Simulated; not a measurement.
# Gd2SeO2 (P-3m1): the equilibrium volume, part 2 of 3

Aim: the volume at which the pressure of Gd2SeO2 (P-3m1) vanishes. The start comes from a prototype table, not from a measured structure.

DFT PBE+U (U_eff = 6 eV on Gd 4f), scalar-relativistic, plane waves, PAW.

### 3 Full relaxation (PBE+U, 6×6×4 mesh)

input.yaml reads:

```yaml
crystal:
  lattice:
    - [3.9357573, 0.0, 0.0]
    - [-1.96787865, 3.40846581, 0.0]
    - [0.0, 0.0, 6.70354673]
  atoms:
    - { symbol: Gd, position: [0.3333333333, 0.6666666667, 0.28], spin: 7.56 }
    - { symbol: Gd, position: [0.6666666667, 0.3333333333, 0.72], spin: 7.56 }
    - { symbol: O, position: [0.3333333333, 0.6666666667, 0.63] }
    - { symbol: O, position: [0.6666666667, 0.3333333333, 0.37] }
    - { symbol: Se, position: [0.0, 0.0, 0.0] }
basis:
  ecutwfc: 420
kpoints:
  mp_grid: { grid: [6, 6, 4] }
hamiltonian:
  xc: pbe
  hubbard: { sites: [{ species: Gd, l: f, u_eff: 6.0 }] }
scf:
  occupations: { method: gaussian, width: 0.1 }
output:
  forces: true
  stress: true
  eigenvalues: true
  populations: true
  hubbard: { sites: [{ species: Gd, l: f }] }
magnetization:
  spin_polarized: true
relax:
  adjacent_minimum: "off"
  f_tol: 0.05
  max_steps: 80
  cell: { stress_tol: 0.5 }
```

On the command line:

```bash
$ dft run input.yaml --threads 8 --pin off --max-ram 14336MiB --backend cpu --events-out ev --progress --plain --runs-dir out
```

Standard output:

```text
Warning: RAYON_NUM_THREADS=8 ignored (pool sized by the plan → 8); use --threads N
Gd: projections on atomic orbitals take those of the free atom [Kr 4d10] 4f7 5s2 5p6 5d1 6s2, of charge +0.00 (hamiltonian.pseudopotentials.projection_atoms); the dataset's partial waves leave at most 2.5e-4 of an orbital's norm unspanned inside its sphere
O: projections on atomic orbitals take those of the free atom [He] 2s2 2p4, of charge +0.00 (hamiltonian.pseudopotentials.projection_atoms); the dataset's partial waves leave at most 1.9e-8 of an orbital's norm unspanned inside its sphere
Se: projections on atomic orbitals take those of the free atom [Ar] 3d10 4s2 4p4, of charge +0.00 (hamiltonian.pseudopotentials.projection_atoms); the dataset's partial waves leave at most 2.3e-6 of an orbital's norm unspanned inside its sphere
Engine: dft, x86_64-unknown-linux-gnu
Pseudopotentials: kind: paw
Pseudopotential: Gd, paw, valence charge 18, recommended cutoff 420 eV (normal), Gd.paw
Pseudopotential: O, paw, valence charge 6, recommended cutoff 420 eV (normal), O.paw
Pseudopotential: Se, paw, valence charge 16, recommended cutoff 420 eV (normal), Se.paw
Functional definition: PBE
  parameter kappa = 0.804
  parameter beta = 0.06672455060314922
  exchange = pbe_x(kappa = kappa, mu = beta*pi^2/3)
  correlation = pbe_c(beta = beta)
Crystal: 5 atoms, lattice volume = 89.927 Å³
Basis set: ecut = 420 eV, 1775 PW (Γ), exchange–correlation on 54×54×90 points (8 copies of the dense FFT grid, shifted against one another)
Bands: 48, of which v1, the nominal top of the filled ones, is band 32 counted from 1 (31 counted from 0)
Symmetry: 12 space group operations
Space group: P-3m1 (ITA 164), of the structure as read, at distance tolerance 4.5e-5 Å
Magnetic group: BNS 164.85 (UNI 1315), of the structure as read, at distance tolerance 4.5e-5 Å
k-points: 24 of 144
Non-local potential: Gd, projectors of the file, l = 0: 3, l = 1: 2, l = 2: 2, l = 3: 3
Non-local potential: O, projectors of the file, l = 0: 2, l = 1: 2, l = 2: 1
Non-local potential: Se, projectors of the file, l = 0: 2, l = 1: 2, l = 2: 3, l = 3: 1
PAW form: soft (Blöchl's): semilocal exchange-correlation on the pseudo side does not see the compensation charge
PAW one-centre angular grid: Gd, 590 points (default); XC on 64 Gauss nodes
PAW one-centre angular grid: O, 110 points (default); XC on 64 Gauss nodes
PAW one-centre angular grid: Se, 590 points (default); XC on 64 Gauss nodes
Initial density: superposition of atomic densities (chi_scale 0.1, normalization cell, long waves kept (reshape's long-wave potential 0.19 eV rms))
Starting moments: Σ|m| = 15.12 μB on 2 of 5 sites
Initial wavefunctions: pseudopotential atomic-orbital guess
Functional: x = pbe(κ = 0.804, μ = 0.2195149727645171), c = pbe(β = 0.06672455060314922)
SCF iter   1: F=—  HF=-25277.674449 eV  |F-HF|=—  |Δ(HF+E_count)|=         —  Δρ=4.88e-2 (↑4.88e-2 ↓4.41e-2)  dr2=4.47e0  dr2_m=7.06e-1  M=14.000 μB ∫|m|=14.120 μB  β_m=0.30  ethr=3.10e-3  ⟨swp⟩=5.6  Hψ=8376  notcnv=0
Mixer restart at iter 1: flushing history
preconditioner: auto → Resta (q_TF=auto, 2.578 Å⁻¹)  ε∞=5.0  [insulator: Δε(μ)=1.352 eV  Ē_g=13.811 eV  σ=0.100 eV  W_gap=1.00  n_scr=22 (ndim 8)  ℏωp=27.7 eV  f_vac=0.000  D(μ)=0.00/eV (n_scr^D=0)  ε∞_Penn≈5.0]
spin=Collinear: Resta preconditioning applied to the charge; magnetization (m = ρ↑ − ρ↓) channel mixes plain (no charge-response kernel on spin).
SCF iter   2: F=—  HF=-25277.215708 eV  |F-HF|=—  |Δ(HF+E_count)|=   4.59e-1  Δρ=3.13e-2 (↑2.66e-2 ↓3.13e-2)  dr2=9.89e-1  dr2_m=4.40e-1  M=14.000 μB ∫|m|=14.166 μB  β_m=0.47  ethr=3.10e-3  ⟨swp⟩=2.8  Hψ=3767  notcnv=0  defer=211
SCF iter   3: F=—  HF=-25277.909465 eV  |F-HF|=—  |Δ(HF+E_count)|=   6.94e-1  Δρ=1.60e-2 (↑1.29e-2 ↓1.60e-2)  dr2=3.07e-1  dr2_m=9.70e-2  M=14.000 μB ∫|m|=14.218 μB  β_m=0.59  ethr=1.55e-3  ⟨swp⟩=3.2  Hψ=4311  notcnv=0  defer=213
SCF iter   4: F=—  HF=-25278.159888 eV  |F-HF|=—  |Δ(HF+E_count)|=   2.50e-1  Δρ=3.16e-3 (↑3.16e-3 ↓2.24e-3)  dr2=1.98e-2  dr2_m=2.68e-3  M=14.000 μB ∫|m|=14.230 μB  β_m=0.71  ethr=4.80e-4  ⟨swp⟩=2.9  Hψ=4155  notcnv=0  defer=213
SCF iter   5: F=—  HF=-25278.164057 eV  |F-HF|=—  |Δ(HF+E_count)|=   4.17e-3  Δρ=1.07e-3 (↑1.07e-3 ↓1.07e-3)  dr2=7.63e-3  dr2_m=8.89e-6  M=14.000 μB ∫|m|=14.232 μB  β_m=0.86  ethr=3.09e-5  ⟨swp⟩=2.2  Hψ=4418  notcnv=0  defer=205
SCF iter   6: F=—  HF=-25278.166456 eV  |F-HF|=—  |Δ(HF+E_count)|=   2.40e-3  Δρ=7.07e-4 (↑7.07e-4 ↓5.37e-4)  dr2=1.71e-3  dr2_m=3.11e-5  M=14.000 μB ∫|m|=14.235 μB  β_m=0.74  ethr=1.19e-5  ⟨swp⟩=2.0  Hψ=4246  notcnv=0  defer=208
SCF iter   7: F=—  HF=-25278.166405 eV  |F-HF|=—  |Δ(HF+E_count)|=   5.03e-5  Δρ=3.25e-4 (↑2.00e-4 ↓3.25e-4)  dr2=2.06e-4  dr2_m=1.16e-5  M=14.000 μB ∫|m|=14.235 μB  β_m=0.87  ethr=2.67e-6  ⟨swp⟩=2.0  Hψ=4230  notcnv=0  defer=208
SCF iter   8: F=—  HF=-25278.166692 eV  |F-HF|=—  |Δ(HF+E_count)|=   2.87e-4  Δρ=1.14e-4 (↑4.53e-5 ↓1.14e-4)  dr2=2.16e-5  dr2_m=1.79e-6  M=14.000 μB ∫|m|=14.236 μB  β_m=0.94  ethr=3.21e-7  ⟨swp⟩=2.3  Hψ=3351  notcnv=0  defer=208
SCF iter   9: F=—  HF=-25278.166706 eV  |F-HF|=—  |Δ(HF+E_count)|=   1.32e-5  Δρ=2.74e-5 (↑2.74e-5 ↓2.32e-5)  dr2=1.49e-6  dr2_m=1.30e-7  M=14.000 μB ∫|m|=14.235 μB  β_m=0.90  ethr=3.37e-8  ⟨swp⟩=2.0  Hψ=3805  notcnv=0  defer=208
SCF iter  10: F=—  HF=-25278.166706 eV  |F-HF|=—  |Δ(HF+E_count)|=   4.10e-7  Δρ=1.19e-5 (↑7.93e-6 ↓1.19e-5)  dr2=3.54e-7  dr2_m=1.27e-8  M=14.000 μB ∫|m|=14.235 μB  β_m=0.88  ethr=2.33e-9  ⟨swp⟩=2.0  Hψ=3840  notcnv=0  defer=208
SCF iter  11: F=-25278.166706 eV  HF=-25278.166706 eV  |F-HF|=1.99e-8  |Δ(HF+E_count)|=   2.74e-7  Δρ=2.47e-6 (↑1.83e-6 ↓2.47e-6)  dr2=1.45e-8  dr2_m=4.98e-10  M=14.000 μB ∫|m|=14.235 μB  ethr=1.56e-10  ⟨swp⟩=10.0  Hψ=12244  notcnv=0
SCF 1 converged in 11 iterations: F = -25278.166706 eV  dr2 = 1.45e-8
relax step   1: F+E_penalty+E_count = -25278.16670625 eV  Δ(F+E_penalty+E_count) = +0.000e0 eV  max|allowed force component| = 1.107e0 eV/Å  Δτ_max = 0.0000 Å  P = +1.424 GPa  Ω = 89.927 Å³  (11 SCF iters, dr2 threshold 1.00e-7 eV, accepted)
[... 18 lines left out ...]
relax step   2: F+E_penalty+E_count = -25278.01753614 eV  Δ(F+E_penalty+E_count) = +1.492e-1 eV  max|allowed force component| = 2.016e0 eV/Å  Δτ_max = 0.1683 Å  P = -0.877 GPa  Ω = 94.719 Å³  energy of the carried Pulay correction = -8.151e-3 eV  (9 SCF iters, dr2 threshold 5.00e-7 eV, rejected (line search))
[... 16 lines left out ...]
relax step   3: F+E_penalty+E_count = -25278.26444136 eV  Δ(F+E_penalty+E_count) = -9.774e-2 eV  max|allowed force component| = 1.238e-1 eV/Å  Δτ_max = 0.0567 Å  P = -0.004 GPa  Ω = 91.781 Å³  energy of the carried Pulay correction = -3.204e-3 eV  (10 SCF iters, accepted)
[... 11 lines left out ...]
relax step   4: F+E_penalty+E_count = -25278.26746243 eV  Δ(F+E_penalty+E_count) = -3.021e-3 eV  max|allowed force component| = 4.309e-2 eV/Å  Δτ_max = 0.0111 Å  P = +0.007 GPa  Ω = 91.928 Å³  energy of the carried Pulay correction = -3.455e-3 eV  (6 SCF iters, dr2 threshold 5.00e-7 eV, accepted)
[... 11 lines left out ...]
relax step   5: F+E_penalty+E_count = -25278.27253852 eV  Δ(F+E_penalty+E_count) = -5.076e-3 eV  max|allowed force component| = 4.147e-2 eV/Å  Δτ_max = 0.0000 Å  P = +0.101 GPa  Ω = 91.928 Å³  stress off target by 3.31e-1 GPa  SCF on the basis re-selected at this cell (its energy is not comparable with the rows above)  (5 SCF iters)
basis re-selected at this cell: Δ(F+E_penalty+E_count) = -5.076e-3 eV, ΔP = +0.094 GPa vs the last step (what re-selecting the basis moved, of the pressure what is left beyond the Pulay correction that the steps carried, after the strain that the cell walked since its last selection, with what the two solves' SCF thresholds leave and, on support functions, any second-order correction that the steps lacked; it is no measure of the basis error at this ecutwfc). The dense FFT grid was sized anew with the basis: this SCF ran on 27×27×48 points, the steps before it on 27×27×45, so part of this shift can come from that change (see relax.cell in the input reference). This SCF's stress stands 3.31e-1 GPa from its target on what of the cell is left free (relax.cell.stress_tol is 5.00e-1 GPa) and its largest allowed force component is 4.15e-2 eV/Å (relax.f_tol is 5.00e-2 eV/Å): within both
SCF converged after 5 iterations
Magnetization: 14.0000 μB (39.0000 up, 25.0000 down)
Absolute magnetization: 14.2362 μB (∫|ρ↑−ρ↓|, with the PAW one-centre terms)
Spin contamination: 0.0166 ħ² per cell (⟨S²⟩ above its minimum at these occupations)
Per-site moments (μB) at R_I (Å): [(6.865081121999507, 0.9562638587973492), (6.865081121999507, 0.9562638587973493), (-0.037358646920364065, 0.9562638587973492), (-0.03735864692036535, 0.9562638587973493), (-0.03520089942321267, 1.246365713554986)]
Free energy (F): -25278.272539 eV
Harris-Foulkes:  -25278.272538 eV  (|F-HF|=3.07e-8)
Internal energy: -25278.272539 eV  (E = F + TS)
E sigma→0 (E₀):  -25278.272539 eV
Fermi energy:    12.590923 eV
--- Per-component energies (eV) ---
  E_band       = -371.334178
  E_kinetic    = 1280.115618
  E_local      = -6803.212482  (includes V_loc(G=0)·N_el)
  E_nonlocal   = 70.693634
  E_hartree    = 2988.178465
  E_xc         = -724.059468
  E_vxc        = -799.756354  (∫ρ·V_xc dr)
  E_hubbard    = 0.284713  (on-site DFT+U / exact-exchange correction)
  E_vhub       = -41.664523  (the Hubbard potential's part of the band-sum identity)
  E_paw        = -15121.964114  (= ΣΔE_a)
  E_vpaw       = -53.873279  (= ΣTr[D̂ρ^β])
  E_aug_tail   = 0.004327  (compensation charges beyond the density's cutoff)
  E_ewald      = -6968.313232
  E_smearing   = -0.000000  (= −TS)
  E_closure    = -0.000000  (closes the sum)
  Σ components = -25278.272539   (vs F -25278.272539, Δ=0.00e0)
--- Forces (eV/Å), atoms counted from 1 ---
  atom   1  Gd    -0.00000000     0.00000000    -0.00565511
  atom   2  Gd     0.00000000    -0.00000000     0.00565511
  atom   3  O      0.00000000     0.00000000     0.04146677
  atom   4  O      0.00000000    -0.00000000    -0.04146677
  atom   5  Se     0.00000000     0.00000000     0.00000000
  max |Σ_I F_I| component: 1.39e-17 eV/Å
--- Stress (GPa, compression-positive) ---
       -0.013584      -0.000000       0.000000
        0.000000      -0.013584       0.000000
        0.000000       0.000000       0.330896
  P = ⅓ Tr σ = 0.1012 GPa (1.012 kbar)
--- Band table (eV; the first three rows and the last of 48) ---
  k-point 0 ↑: bands = ["-34.4490", "-34.4458", "-34.4458", "-34.4199", "-34.4199", "-32.6535", "-32.6210", "-10.5811", "-9.9701", "-9.9701", "-9.8997", "-9.8997", "-9.8929", "-5.5757", "-5.4775", "-0.1484", "4.6399", "4.6618", "4.6618", "4.6817", "4.6817", "4.7345", "4.7493", "4.7524", "4.7524", "4.7616", "4.7616", "4.7738", "4.7763", "4.7769", "7.7173", "7.7173", "7.8437", "8.1736", "8.1817", "8.1817", "10.8197", "11.4967", "11.4967", "13.9156", "15.0167", "15.0167", "15.6707", "16.4503", "16.4503", "16.4979", "17.6964", "17.6964"]
[... 3 lines left out ...]
Occupation matrices written to <dir>
--- Relaxed structure (4 steps of the walk, 3 accepted, 1 SCFs on fresh bases) ---
  F+E_penalty+E_count = -25278.27253852 eV   max|allowed force component| = 4.147e-2 eV/Å   (the final SCF, on the basis selected at the relaxed cell)
  cell:  # Å, volume = 91.9278 Å³
    - [3.91887857242456, 0.0, 0.0]
    - [-1.95943928621228, 3.393848398066164, -3.0281163941655745e-33]
    - [0.0, -5.95550047992562e-33, 6.911819714426682]
  atoms:
    - { symbol: Gd, position: [0.33333333333333326, 0.6666666666666665, 0.289728627793587] }
    - { symbol: Gd, position: [0.6666666666666665, 0.33333333333333326, 0.710271372206413] }
    - { symbol: O, position: [0.33333333333333326, 0.6666666666666665, 0.6251273376915911] }
    - { symbol: O, position: [0.6666666666666665, 0.33333333333333326, 0.37487266230840877] }
    - { symbol: Se, position: [-1.6362098427209232e-35, -9.888253522438334e-36, 0.0] }
--- Löwdin populations: 5 sites ---
  site symbol       q [e]    m [muB]
     0     Gd     17.1032     7.0504
     1     Gd     17.1032     7.0504
     2      O      6.6289    -0.0339
     3      O      6.6289    -0.0339
     4     Se     16.4331    -0.0402
  spilling = 0.001605 (of n_electrons = 64.000000)
--- Occupation matrices: 2 shells (run DFT+U table (all-electron-ortho-atomic); ε = 7.59e-5) ---
  Gd0 f_4F: site group C3v (3m)
  Gd0 f_4F up     Tr n = 6.9956  λ = 0.998 0.999 1.000 1.000 1.000 1.000 1.000  [y(3x2-y2) 0.72 A1(1.00) | z3 0.72 A1(1.00) | 2× xz2 0.25 E(1.00) | 2× z(x2-y2) 0.25 E(1.00) | x(x2-3y2) 1.00 A2(1.00)]
  Gd0 f_4F dn     Tr n = 0.0434  λ = 0.005 0.005 0.005 0.005 0.006 0.006 0.012  [x(x2-3y2) 1.00 A2(1.00) | 2× z(x2-y2) 0.34 E(1.00) | y(3x2-y2) 0.57 A1(1.00) | 2× xz2 0.34 E(1.00) | z3 0.57 A1(1.00)]
  Gd1 f_4F: site group C3v (3m)
  Gd1 f_4F up     Tr n = 6.9956  λ = 0.998 0.999 1.000 1.000 1.000 1.000 1.000  [y(3x2-y2) 0.72 A1(1.00) | z3 0.72 A1(1.00) | 2× xz2 0.25 E(1.00) | 2× z(x2-y2) 0.25 E(1.00) | x(x2-3y2) 1.00 A2(1.00)]
  Gd1 f_4F dn     Tr n = 0.0434  λ = 0.005 0.005 0.005 0.005 0.006 0.006 0.012  [x(x2-3y2) 1.00 A2(1.00) | 2× z(x2-y2) 0.34 E(1.00) | y(3x2-y2) 0.57 A1(1.00) | 2× xz2 0.34 E(1.00) | z3 0.57 A1(1.00)]
  Tr n, λ and their labels are of the run-group-symmetrised matrices; stabiliser: 12 of 24 elements of G0×{1,Θ} (closed), max defect 5.3e-15 at τ = 1.6e-5
```

Wall time 5.1 s (8 threads of AMD EPYC 9R45 (Zen 5), shared host); peak memory 0.83 GiB.

Step by step:

| step | energy from step 1 (meV/atom) | largest force component (eV/Å) | pressure (GPa) | volume (Å³/atom) |
| --- | --- | --- | --- | --- |
| 1 | 0.0 | 1.107 | 1.42 | 17.985 |
| 2 | 29.8 | 2.016 | -0.88 | 18.944 |
| 3 | -19.5 | 0.124 | 0.00 | 18.356 |
| 4 | -20.2 | 0.043 | 0.01 | 18.386 |
| 5 | -21.2 | 0.041 | 0.10 | 18.386 |

Step 1 is the start. Step 2 was tried and not accepted. Step 5 repeats the geometry before it on a plane-wave basis chosen anew for the final cell, which shifts the energy by -1.0 meV/atom.

Result: volume 18.386 Å³/atom, pressure 0.10 GPa, gap on the mesh 1.95 eV, spin moments in the atoms' spheres Gd 6.87 μB.

[end of part 2 of 3]
